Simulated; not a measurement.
**Ba3Hg: candidate structures**

2 trial structures of Ba3Hg are relaxed, then compared.

Computed with an electronic-structure code (DFT PBE, scalar-relativistic, plane waves, PAW, unless a step's input says otherwise).

1 further run of the same task is left out (it didn't finish).

## Step 1: The structure to begin with

The structure is tetragonal, space group I4/mmm (No. 139). Conventional cell: a = 4.988 Å, b = 4.988 Å, c = 11.143 Å, α = 90.00°, β = 90.00°, γ = 90.00°. Ba (site symmetry 4/mmm) is surrounded by 4 Hg at 3.53 Å and 8 Ba at 3.74 Å. Ba (site symmetry -4m2) is surrounded by 8 Ba at 3.53 to 3.74 Å and 4 Hg at 3.74 Å. Hg (site symmetry 4/mmm) is surrounded by 12 Ba at 3.53 to 3.74 Å.

As a file:

```xyz
4
Lattice="-2.4942 2.4942 5.5714 2.4942 -2.4942 5.5714 2.4942 2.4942 -5.5714" Properties=species:S:1:pos:R:3 pbc="T T T"
Ba    0.0000    0.0000    5.5714
Ba    2.4942    0.0000    2.7857
Ba    0.0000    2.4942    2.7857
Hg    0.0000    0.0000    0.0000
```

This is candidate A: TiAl3 (D0_22) type (I4/mmm, No. 139).

## Step 2: A first look at the start (candidate A)

File input.yaml:

```yaml
crystal:
  lattice:
    - [-2.4941777769, 2.4941777769, 5.5714100989]
    - [2.4941777769, -2.4941777769, 5.5714100989]
    - [2.4941777769, 2.4941777769, -5.5714100989]
  atoms:
    - { symbol: Ba, position: [0.5, 0.5, 0.0] }
    - { symbol: Ba, position: [0.25, 0.75, 0.5] }
    - { symbol: Ba, position: [0.75, 0.25, 0.5] }
    - { symbol: Hg, position: [0.0, 0.0, 0.0] }
basis:
  ecutwfc: 420
kpoints:
  mp_grid: { grid: [6, 6, 6] }
hamiltonian:
  xc: pbe
scf:
  occupations: { method: gaussian, width: 0.1 }
  lower_state_search: "off"
output:
  forces: true
  stress: true
  eigenvalues: true
```

Command:

```
$ dft run input.yaml --threads 1 --pin off --max-ram 2560MiB --backend cpu --events-out ev --progress --plain --runs-dir out
```

What it wrote (excerpt; [...] marks lines left out):

```text
[...]
SCF converged after 7 iterations
Free energy (F): -31661.803762 eV
[...]
E sigma→0 (E₀):  -31661.789342 eV
Entropy (-TS):   -0.028840 eV (-7.210 meV/atom)
Fermi energy:    11.357153 eV
[...]
--- Forces (eV/Å), atoms counted from 1 ---
  atom   1  Ba     0.00000000     0.00000000     0.00000000
  atom   2  Ba     0.00000000    -0.00000000     0.00000000
  atom   3  Ba     0.00000000    -0.00000000     0.00000000
  atom   4  Hg    -0.00000000     0.00000000     0.00000000
[...]
--- Stress (GPa, compression-positive) ---
        5.513627      -0.000000      -0.000000
       -0.000000       5.513627       0.000000
        0.000000       0.000000       4.548260
  P = ⅓ Tr σ = 5.1918 GPa (51.918 kbar)
--- Band table (eV; the first three rows and the last of 30) ---
[...]
```

Wall time 9.3 s (1 thread of Arm Neoverse V1, shared host); peak memory 0.44 GiB.

Read-out: pressure 5.2 GPa, largest force 0.00 eV/Å, gap on this mesh none (metal). With stress or forces this large, a rough relaxation on a coarse mesh goes ahead of the careful one.

## Step 3: Rough relaxation on the coarse mesh (candidate A)

input.yaml: that of step 2 with these lines changed.

```diff
@@ -23 +23,6 @@
   eigenvalues: true
+relax:
+  adjacent_minimum: "off"
+  f_tol: 0.04
+  max_steps: 70
+  cell: { stress_tol: 0.4 }
```

Command:

```
$ dft run input.yaml --threads 1 --pin off --max-ram 2560MiB --backend cpu --events-out ev --progress --plain --runs-dir out
```

What it wrote:

```text
Warning: RAYON_NUM_THREADS=1 ignored (pool sized by the plan → 1); use --threads N
Engine: dft, aarch64-unknown-linux-gnu
Pseudopotentials: kind: paw
Pseudopotential: Ba, paw, valence charge 10, recommended cutoff 420 eV (normal), Ba.paw
Pseudopotential: Hg, paw, valence charge 20, recommended cutoff 420 eV (normal), Hg.paw
Functional definition: PBE
  parameter kappa = 0.804
  parameter beta = 0.06672455060314922
  exchange = pbe_x(kappa = kappa, mu = beta*pi^2/3)
  correlation = pbe_c(beta = beta)
Crystal: 4 atoms, lattice volume = 138.637 Å³
Basis set: ecut = 420 eV, 2687 PW (Γ), exchange–correlation on 90×90×90 points (8 copies of the dense FFT grid, shifted against one another)
Bands: 30, of which v1, the nominal top of the filled ones, is band 25 counted from 1 (24 counted from 0)
Symmetry: 16 space group operations
Space group: I4/mmm (ITA 139), of the structure as read, at distance tolerance 5.2e-5 Å
k-points: 30 of 216
Non-local potential: Ba, projectors of the file, l = 0: 3, l = 1: 2, l = 2: 2, l = 3: 2
Non-local potential: Hg, projectors of the file, l = 0: 3, l = 1: 2, l = 2: 2, l = 3: 1
PAW form: soft (Blöchl's): semilocal exchange-correlation on the pseudo side does not see the compensation charge
PAW one-centre angular grid: Ba, 194 points (default); XC on 64 Gauss nodes
PAW one-centre angular grid: Hg, 590 points (default); XC on 64 Gauss nodes
Initial density: superposition of atomic densities (neutral atoms: chi_scale 0, normalization atom), corrected by the library's trained network
Initial wavefunctions: pseudopotential atomic-orbital guess
Functional: x = pbe(κ = 0.804, μ = 0.2195149727645171), c = pbe(β = 0.06672455060314922)
SCF iter   1: F=—  HF=-31661.807784 eV  |F-HF|=—  |Δ(HF+E_count)|=         —  Δρ=2.68e-3  dr2=2.65e-2  ethr=1.77e-3  ⟨swp⟩=7.9  Hψ=4834  notcnv=0
preconditioner: auto → Kerker (q_TF=auto, 2.302 Å⁻¹)  [metal: Δε(μ)=0.011 eV  Ē_g=10.177 eV  σ=0.100 eV  W_gap=0.06  n_scr=32 (ndim 8)  ℏωp=18.9 eV  f_vac=0.000  D(μ)=5.78/eV (n_scr^D=36)]
SCF iter   2: F=—  HF=-31661.805570 eV  |F-HF|=—  |Δ(HF+E_count)|=   2.21e-3  Δρ=1.74e-3  dr2=1.13e-2  ethr=5.31e-5  ⟨swp⟩=1.9  Hψ=1315  notcnv=0
SCF iter   3: F=—  HF=-31661.803868 eV  |F-HF|=—  |Δ(HF+E_count)|=   1.70e-3  Δρ=3.32e-4  dr2=2.68e-4  ethr=2.25e-5  ⟨swp⟩=2.1  Hψ=1516  notcnv=0
SCF iter   4: F=—  HF=-31661.803860 eV  |F-HF|=—  |Δ(HF+E_count)|=   7.55e-6  Δρ=1.57e-4  dr2=5.37e-5  ethr=5.37e-7  ⟨swp⟩=2.1  Hψ=1475  notcnv=0
SCF iter   5: F=—  HF=-31661.803762 eV  |F-HF|=—  |Δ(HF+E_count)|=   9.84e-5  Δρ=2.83e-5  dr2=1.07e-6  ethr=1.07e-7  ⟨swp⟩=2.5  Hψ=1603  notcnv=0
SCF iter   6: F=—  HF=-31661.803762 eV  |F-HF|=—  |Δ(HF+E_count)|=   3.58e-8  Δρ=8.99e-6  dr2=1.57e-7  ethr=2.00e-10  ⟨swp⟩=9.4  Hψ=5117  notcnv=0
SCF iter   7: F=-31661.803762 eV  HF=-31661.803762 eV  |F-HF|=8.37e-10  |Δ(HF+E_count)|=   1.33e-8  Δρ=2.01e-6  dr2=7.63e-9  ethr=2.00e-10  ⟨swp⟩=4.2  Hψ=3301  notcnv=0
SCF 1 converged in 7 iterations: F = -31661.803762 eV  dr2 = 7.63e-9
relax step   1: F+E_penalty+E_count = -31661.80376167 eV  Δ(F+E_penalty+E_count) = +0.000e0 eV  max|allowed force component| = 1.041e-17 eV/Å  Δτ_max = 0.0000 Å  P = +5.192 GPa  Ω = 138.637 Å³  (7 SCF iters, dr2 threshold 1.00e-7 eV, accepted)
Crystal: 4 atoms, lattice volume = 157.015 Å³
Basis set: ecut = 420 eV, 3091 PW (Γ), exchange–correlation on 90×90×90 points (8 copies of the dense FFT grid, shifted against one another)
Initial density: handed on by an earlier stage of this run
Initial wavefunctions: those handed on with the density
iter 1 solved again at ethr=1.89e-3 eV; its pass at ethr=3.10e-3 eV (dr2=9.47e-1 eV) is discarded
SCF iter   1: F=—  HF=-31662.425857 eV  |F-HF|=—  |Δ(HF+E_count)|=         —  Δρ=1.20e-2  dr2=9.51e-1  ethr=1.89e-3  ⟨swp⟩=1.5  Hψ=5888  notcnv=0
preconditioner: auto → Kerker (q_TF=auto, 2.255 Å⁻¹)  [metal: Δε(μ)=0.021 eV  Ē_g=10.362 eV  σ=0.100 eV  W_gap=0.12  n_scr=32 (ndim 8)  ℏωp=17.8 eV  f_vac=0.000  D(μ)=6.60/eV (n_scr^D=60)]
SCF iter   2: F=—  HF=-31662.261487 eV  |F-HF|=—  |Δ(HF+E_count)|=   1.64e-1  Δρ=5.71e-3  dr2=2.27e-1  ethr=1.89e-3  ⟨swp⟩=2.0  Hψ=1313  notcnv=0
SCF iter   3: F=—  HF=-31662.214575 eV  |F-HF|=—  |Δ(HF+E_count)|=   4.69e-2  Δρ=1.60e-3  dr2=4.63e-3  ethr=4.55e-4  ⟨swp⟩=2.3  Hψ=1668  notcnv=0  defer=1
SCF iter   4: F=—  HF=-31662.213669 eV  |F-HF|=—  |Δ(HF+E_count)|=   9.06e-4  Δρ=3.63e-4  dr2=3.80e-4  ethr=9.27e-6  ⟨swp⟩=2.3  Hψ=1643  notcnv=0  defer=1
SCF iter   5: F=—  HF=-31662.213535 eV  |F-HF|=—  |Δ(HF+E_count)|=   1.34e-4  Δρ=1.59e-4  dr2=4.58e-5  ethr=7.61e-7  ⟨swp⟩=2.7  Hψ=1679  notcnv=0  defer=1
SCF iter   6: F=—  HF=-31662.213532 eV  |F-HF|=—  |Δ(HF+E_count)|=   3.06e-6  Δρ=4.28e-5  dr2=3.62e-6  ethr=9.16e-8  ⟨swp⟩=2.9  Hψ=1716  notcnv=0  defer=1
SCF iter   7: F=-31662.213531 eV  HF=-31662.213531 eV  |F-HF|=9.04e-8  |Δ(HF+E_count)|=   5.28e-7  Δρ=8.78e-6  dr2=1.79e-7  ethr=8.00e-10  ⟨swp⟩=9.4  Hψ=5817  notcnv=0
SCF 2 converged in 7 iterations: F = -31662.213531 eV  dr2 = 1.79e-7
relax step   2: F+E_penalty+E_count = -31662.21353115 eV  Δ(F+E_penalty+E_count) = -4.098e-1 eV  max|allowed force component| = 7.806e-18 eV/Å  Δτ_max = 0.0000 Å  P = +2.174 GPa  Ω = 157.015 Å³  energy of the carried Pulay correction = -1.181e-3 eV  (7 SCF iters, dr2 threshold 4.00e-7 eV, accepted)
Crystal: 4 atoms, lattice volume = 173.601 Å³
Basis set: ecut = 420 eV, 3379 PW (Γ), exchange–correlation on 90×90×90 points (8 copies of the dense FFT grid, shifted against one another)
iter 1 solved again at ethr=1.06e-3 eV; its pass at ethr=3.10e-3 eV (dr2=5.28e-1 eV) is discarded
SCF iter   1: F=—  HF=-31662.476432 eV  |F-HF|=—  |Δ(HF+E_count)|=         —  Δρ=8.47e-3  dr2=5.32e-1  ethr=1.06e-3  ⟨swp⟩=1.8  Hψ=5960  notcnv=0
preconditioner: auto → Kerker (q_TF=auto, 2.217 Å⁻¹)  [metal: Δε(μ)=0.020 eV  Ē_g=10.229 eV  σ=0.100 eV  W_gap=0.11  n_scr=32 (ndim 8)  ℏωp=16.9 eV  f_vac=0.000  D(μ)=8.41/eV (n_scr^D=76)]
SCF iter   2: F=—  HF=-31662.381924 eV  |F-HF|=—  |Δ(HF+E_count)|=   9.45e-2  Δρ=3.96e-3  dr2=1.27e-1  ethr=1.06e-3  ⟨swp⟩=2.7  Hψ=1682  notcnv=0
SCF iter   3: F=—  HF=-31662.353279 eV  |F-HF|=—  |Δ(HF+E_count)|=   2.86e-2  Δρ=1.05e-3  dr2=4.39e-3  ethr=2.53e-4  ⟨swp⟩=2.2  Hψ=1298  notcnv=0
SCF iter   4: F=—  HF=-31662.354367 eV  |F-HF|=—  |Δ(HF+E_count)|=   1.09e-3  Δρ=8.37e-4  dr2=1.45e-3  ethr=8.78e-6  ⟨swp⟩=2.2  Hψ=1661  notcnv=0
SCF iter   5: F=—  HF=-31662.354065 eV  |F-HF|=—  |Δ(HF+E_count)|=   3.02e-4  Δρ=1.43e-4  dr2=5.03e-5  ethr=2.89e-6  ⟨swp⟩=2.8  Hψ=1612  notcnv=0
SCF iter   6: F=—  HF=-31662.353961 eV  |F-HF|=—  |Δ(HF+E_count)|=   1.04e-4  Δρ=1.11e-4  dr2=3.46e-5  ethr=1.01e-7  ⟨swp⟩=2.4  Hψ=1674  notcnv=0
SCF iter   7: F=—  HF=-31662.353952 eV  |F-HF|=—  |Δ(HF+E_count)|=   8.51e-6  Δρ=2.48e-5  dr2=1.10e-6  ethr=6.92e-8  ⟨swp⟩=2.0  Hψ=1429  notcnv=0
SCF iter   8: F=-31662.353952 eV  HF=-31662.353952 eV  |F-HF|=2.19e-8  |Δ(HF+E_count)|=   2.56e-7  Δρ=3.00e-6  dr2=3.99e-8  ethr=8.00e-10  ⟨swp⟩=8.9  Hψ=5692  notcnv=0
SCF 3 converged in 8 iterations: F = -31662.353952 eV  dr2 = 3.99e-8
relax step   3: F+E_penalty+E_count = -31662.35395222 eV  Δ(F+E_penalty+E_count) = -1.404e-1 eV  max|allowed force component| = 4.337e-18 eV/Å  Δτ_max = 0.0000 Å  P = +0.674 GPa  Ω = 173.601 Å³  energy of the carried Pulay correction = -2.125e-3 eV  (8 SCF iters, dr2 threshold 4.00e-7 eV, accepted)
Crystal: 4 atoms, lattice volume = 182.607 Å³
Basis set: ecut = 420 eV, 3573 PW (Γ), exchange–correlation on 90×90×90 points (8 copies of the dense FFT grid, shifted against one another)
iter 1 solved again at ethr=2.22e-4 eV; its pass at ethr=3.10e-3 eV (dr2=1.11e-1 eV) is discarded
SCF iter   1: F=—  HF=-31662.403551 eV  |F-HF|=—  |Δ(HF+E_count)|=         —  Δρ=3.84e-3  dr2=1.12e-1  ethr=2.22e-4  ⟨swp⟩=1.9  Hψ=6007  notcnv=0
preconditioner: auto → Kerker (q_TF=auto, 2.199 Å⁻¹)  [metal: Δε(μ)=0.018 eV  Ē_g=10.113 eV  σ=0.100 eV  W_gap=0.10  n_scr=32 (ndim 8)  ℏωp=16.5 eV  f_vac=0.000  D(μ)=8.54/eV (n_scr^D=76)]
SCF iter   2: F=—  HF=-31662.382967 eV  |F-HF|=—  |Δ(HF+E_count)|=   2.06e-2  Δρ=1.87e-3  dr2=3.01e-2  ethr=2.22e-4  ⟨swp⟩=2.2  Hψ=1560  notcnv=0
SCF iter   3: F=—  HF=-31662.376490 eV  |F-HF|=—  |Δ(HF+E_count)|=   6.48e-3  Δρ=5.02e-4  dr2=6.17e-4  ethr=6.01e-5  ⟨swp⟩=2.0  Hψ=1290  notcnv=0
SCF iter   4: F=—  HF=-31662.376613 eV  |F-HF|=—  |Δ(HF+E_count)|=   1.23e-4  Δρ=1.84e-4  dr2=7.92e-5  ethr=1.23e-6  ⟨swp⟩=2.3  Hψ=1756  notcnv=0
SCF iter   5: F=—  HF=-31662.376502 eV  |F-HF|=—  |Δ(HF+E_count)|=   1.11e-4  Δρ=9.22e-5  dr2=1.86e-5  ethr=1.58e-7  ⟨swp⟩=2.9  Hψ=1701  notcnv=0
SCF iter   6: F=—  HF=-31662.376497 eV  |F-HF|=—  |Δ(HF+E_count)|=   4.51e-6  Δρ=1.54e-5  dr2=4.36e-7  ethr=3.72e-8  ⟨swp⟩=2.3  Hψ=1598  notcnv=0
SCF iter   7: F=-31662.376497 eV  HF=-31662.376497 eV  |F-HF|=4.14e-8  |Δ(HF+E_count)|=   6.91e-9  Δρ=6.75e-6  dr2=8.17e-8  ethr=8.00e-10  ⟨swp⟩=9.1  Hψ=5332  notcnv=0
SCF 4 converged in 7 iterations: F = -31662.376497 eV  dr2 = 8.17e-8
relax step   4: F+E_penalty+E_count = -31662.37649736 eV  Δ(F+E_penalty+E_count) = -2.255e-2 eV  max|allowed force component| = 1.214e-17 eV/Å  Δτ_max = 0.0000 Å  P = +0.073 GPa  Ω = 182.607 Å³  energy of the carried Pulay correction = -2.596e-3 eV  (7 SCF iters, dr2 threshold 4.00e-7 eV, accepted)
Basis set: ecut = 420 eV, 3573 PW (Γ), exchange–correlation on 100×100×100 points (8 copies of the dense FFT grid, shifted against one another)
Initial wavefunctions: pseudopotential atomic-orbital guess (no wavefunctions were taken with the density)
iter 1 solved again at ethr=1.99e-7 eV; its pass at ethr=3.10e-3 eV (dr2=9.94e-5 eV) is discarded
SCF iter   1: F=—  HF=-31662.376865 eV  |F-HF|=—  |Δ(HF+E_count)|=         —  Δρ=6.06e-4  dr2=3.24e-5  ethr=1.99e-7  ⟨swp⟩=4.1  Hψ=7781  notcnv=0
preconditioner: auto → Kerker (q_TF=auto, 2.199 Å⁻¹)  [metal: Δε(μ)=0.018 eV  Ē_g=10.006 eV  σ=0.100 eV  W_gap=0.10  n_scr=32 (ndim 8)  ℏωp=16.5 eV  f_vac=0.000  D(μ)=8.09/eV (n_scr^D=76)]
SCF iter   2: F=—  HF=-31662.382257 eV  |F-HF|=—  |Δ(HF+E_count)|=   5.39e-3  Δρ=3.05e-4  dr2=6.42e-6  ethr=6.47e-8  ⟨swp⟩=2.1  Hψ=1616  notcnv=0
SCF iter   3: F=—  HF=-31662.383994 eV  |F-HF|=—  |Δ(HF+E_count)|=   1.74e-3  Δρ=6.05e-5  dr2=6.96e-7  ethr=1.28e-8  ⟨swp⟩=2.7  Hψ=1698  notcnv=0
SCF iter   4: F=—  HF=-31662.384055 eV  |F-HF|=—  |Δ(HF+E_count)|=   6.02e-5  Δρ=2.64e-6  dr2=3.52e-8  ethr=1.39e-9  ⟨swp⟩=2.8  Hψ=1615  notcnv=0
SCF iter   5: F=—  HF=-31662.384055 eV  |F-HF|=—  |Δ(HF+E_count)|=   1.50e-8  Δρ=8.22e-7  dr2=3.90e-9  ethr=7.05e-11  ⟨swp⟩=2.5  Hψ=1453  notcnv=0
SCF iter   6: F=-31662.384055 eV  HF=-31662.384055 eV  |F-HF|=7.64e-11  |Δ(HF+E_count)|=   1.71e-9  Δρ=3.57e-7  dr2=2.61e-10  ethr=5.12e-12  ⟨swp⟩=6.8  Hψ=4199  notcnv=0
SCF 5 converged in 6 iterations: F = -31662.384055 eV  dr2 = 2.61e-10
relax step   5: F+E_penalty+E_count = -31662.38405461 eV  Δ(F+E_penalty+E_count) = -7.557e-3 eV  max|allowed force component| = 2.602e-18 eV/Å  Δτ_max = 0.0000 Å  P = +0.165 GPa  Ω = 182.607 Å³  stress off target by 3.48e-1 GPa  SCF on the basis re-selected at this cell (its energy is not comparable with the rows above)  (6 SCF iters)
basis re-selected at this cell: Δ(F+E_penalty+E_count) = -7.557e-3 eV, ΔP = +0.092 GPa vs the last step (what re-selecting the basis moved, of the pressure what is left beyond the Pulay correction that the steps carried, after the strain that the cell walked since its last selection, with what the two solves' SCF thresholds leave and, on support functions, any second-order correction that the steps lacked; it is no measure of the basis error at this ecutwfc). The dense FFT grid was sized anew with the basis: this SCF ran on 50×50×50 points, the steps before it on 45×45×45, so part of this shift can come from that change (see relax.cell in the input reference). This SCF's stress stands 3.48e-1 GPa from its target on what of the cell is left free (relax.cell.stress_tol is 4.00e-1 GPa) and its largest allowed force component is 2.60e-18 eV/Å (relax.f_tol is 4.00e-2 eV/Å): within both
SCF converged after 6 iterations
Free energy (F): -31662.384055 eV
Harris-Foulkes:  -31662.384055 eV  (|F-HF|=7.64e-11)
Internal energy: -31662.343641 eV  (E = F + TS)
E sigma→0 (E₀):  -31662.363848 eV
Entropy (-TS):   -0.040413 eV (-10.103 meV/atom)
Fermi energy:    8.241903 eV
--- Per-component energies (eV) ---
  E_band       = -699.319392
  E_kinetic    = 1106.484459
  E_local      = -4800.475732  (includes V_loc(G=0)·N_el)
  E_nonlocal   = 243.238179
  E_hartree    = 1983.342897
  E_xc         = -722.461604
  E_vxc        = -666.454661  (∫ρ·V_xc dr)
  E_paw        = -25621.776587  (= ΣΔE_a)
  E_vpaw       = -548.799411  (= ΣTr[D̂ρ^β])
  E_aug_tail   = 0.000915  (compensation charges beyond the density's cutoff)
  E_ewald      = -3850.696170
  E_smearing   = -0.040413  (= −TS)
  E_closure    = 0.000000  (closes the sum)
  Σ components = -31662.384055   (vs F -31662.384055, Δ=0.00e0)
--- Forces (eV/Å), atoms counted from 1 ---
  atom   1  Ba     0.00000000     0.00000000     0.00000000
  atom   2  Ba     0.00000000    -0.00000000     0.00000000
  atom   3  Ba     0.00000000     0.00000000     0.00000000
  atom   4  Hg     0.00000000     0.00000000     0.00000000
  max |Σ_I F_I| component: 3.47e-18 eV/Å
--- Stress (GPa, compression-positive) ---
        0.073805       0.000000       0.000000
        0.000000       0.073805       0.000000
        0.000000       0.000000       0.347951
  P = ⅓ Tr σ = 0.1652 GPa (1.652 kbar)
--- Band table (eV; the first three rows and the last of 30) ---
  k-point 0: bands = ["-106.6318", "-55.0675", "-55.0675", "-55.0270", "-20.5483", "-20.3808", "-20.3784", "-6.0905", "-6.0546", "-6.0546", "-5.6420", "-5.6420", "-5.5677", "-5.3363", "-5.2991", "-5.2991", "1.4970", "1.5306", "1.5877", "1.5892", "1.5892", "3.3200", "6.9315", "7.3248", "8.4144", "8.5309", "8.5309", "9.4088", "9.6854", "9.8555"]
  k-point 1: bands = ["-106.6318", "-55.0675", "-55.0675", "-55.0270", "-20.5272", "-20.3969", "-20.3831", "-6.1664", "-5.9651", "-5.8679", "-5.7617", "-5.6824", "-5.5031", "-5.4736", "-5.3572", "-5.2825", "1.5125", "1.5447", "1.5834", "1.5906", "1.6035", "3.5821", "7.0397", "7.6917", "7.8862", "8.6390", "8.7774", "9.3592", "9.3658", "9.6060"]
  k-point 2: bands = ["-106.6318", "-55.0675", "-55.0675", "-55.0270", "-20.4807", "-20.4334", "-20.3914", "-6.2616", "-5.9940", "-5.8891", "-5.8047", "-5.6314", "-5.4676", "-5.4357", "-5.3866", "-5.2587", "1.5123", "1.5691", "1.5700", "1.5908", "1.6166", "3.9274", "6.9051", "8.2441", "8.4191", "8.4364", "8.7862", "8.8184", "9.1557", "9.6395"]
  k-point 29: bands = ["-106.6318", "-55.0675", "-55.0675", "-55.0270", "-20.5270", "-20.4030", "-20.3786", "-6.1149", "-6.1149", "-5.7915", "-5.6811", "-5.5558", "-5.5374", "-5.5374", "-5.3347", "-5.3347", "1.4986", "1.5105", "1.5730", "1.5730", "1.5874", "3.7542", "6.4484", "7.1567", "8.4275", "8.4275", "8.4349", "8.5242", "9.4080", "9.9652"]
--- Relaxed structure (4 steps of the walk, 4 accepted, 1 SCFs on fresh bases) ---
  F+E_penalty+E_count = -31662.38405461 eV   max|allowed force component| = 2.602e-18 eV/Å   (the final SCF, on the basis selected at the relaxed cell)
  cell:  # Å, volume = 182.6072 Å³
    - [-2.738591883952167, 2.7385918839521666, 6.086999861268897]
    - [2.738591883952167, -2.7385918839521666, 6.086999861268897]
    - [2.738591883952167, 2.7385918839521666, -6.086999861268897]
  atoms:
    - { symbol: Ba, position: [0.49999999999999994, 0.49999999999999994, 6.45692492345139e-36] }
    - { symbol: Ba, position: [0.24999999999999997, 0.75, 0.5] }
    - { symbol: Ba, position: [0.7499999999999999, 0.24999999999999997, 0.49999999999999994] }
    - { symbol: Hg, position: [5.3030589504633425e-36, 1.22405262811242e-35, 1.5383079733204506e-35] }
```

It took 57 s on 1 thread of Arm Neoverse V1, shared host; peak memory 0.51 GiB.

The steps of the relaxation:

```
step  E - E(step 1) (eV/cell)  largest force component (eV/Å)  pressure (GPa)  volume (Å³)
   1                   0.0000                          0.0000            5.19       138.64
   2                  -0.4098                          0.0000            2.17       157.02
   3                  -0.5502                          0.0000            0.67       173.60
   4                  -0.5727                          0.0000            0.07       182.61
   5                  -0.5803                          0.0000            0.17       182.61
```

Step 1 is the start. Step 5 repeats the geometry before it on a plane-wave basis chosen anew for that cell, so its energy need not be comparable with the rows above.

Lengths and angles in the start's conventional setting:

|  | before | after | change |
| --- | --- | --- | --- |
| a (Å) | 4.988 | 5.477 | +9.8 % |
| b (Å) | 4.988 | 5.477 | +9.8 % |
| c (Å) | 11.143 | 12.174 | +9.3 % |
| volume (Å³/atom) | 34.66 | 45.65 | +31.7 % |
| shortest distance (Å) | 3.527 | 3.873 | +9.8 % |
| space group (0.01 Å) | I4/mmm | I4/mmm | same |

The run keeps the 16 symmetry operations of the start, so it could not have lowered the symmetry.

(Part 1 of 3 ends here.)
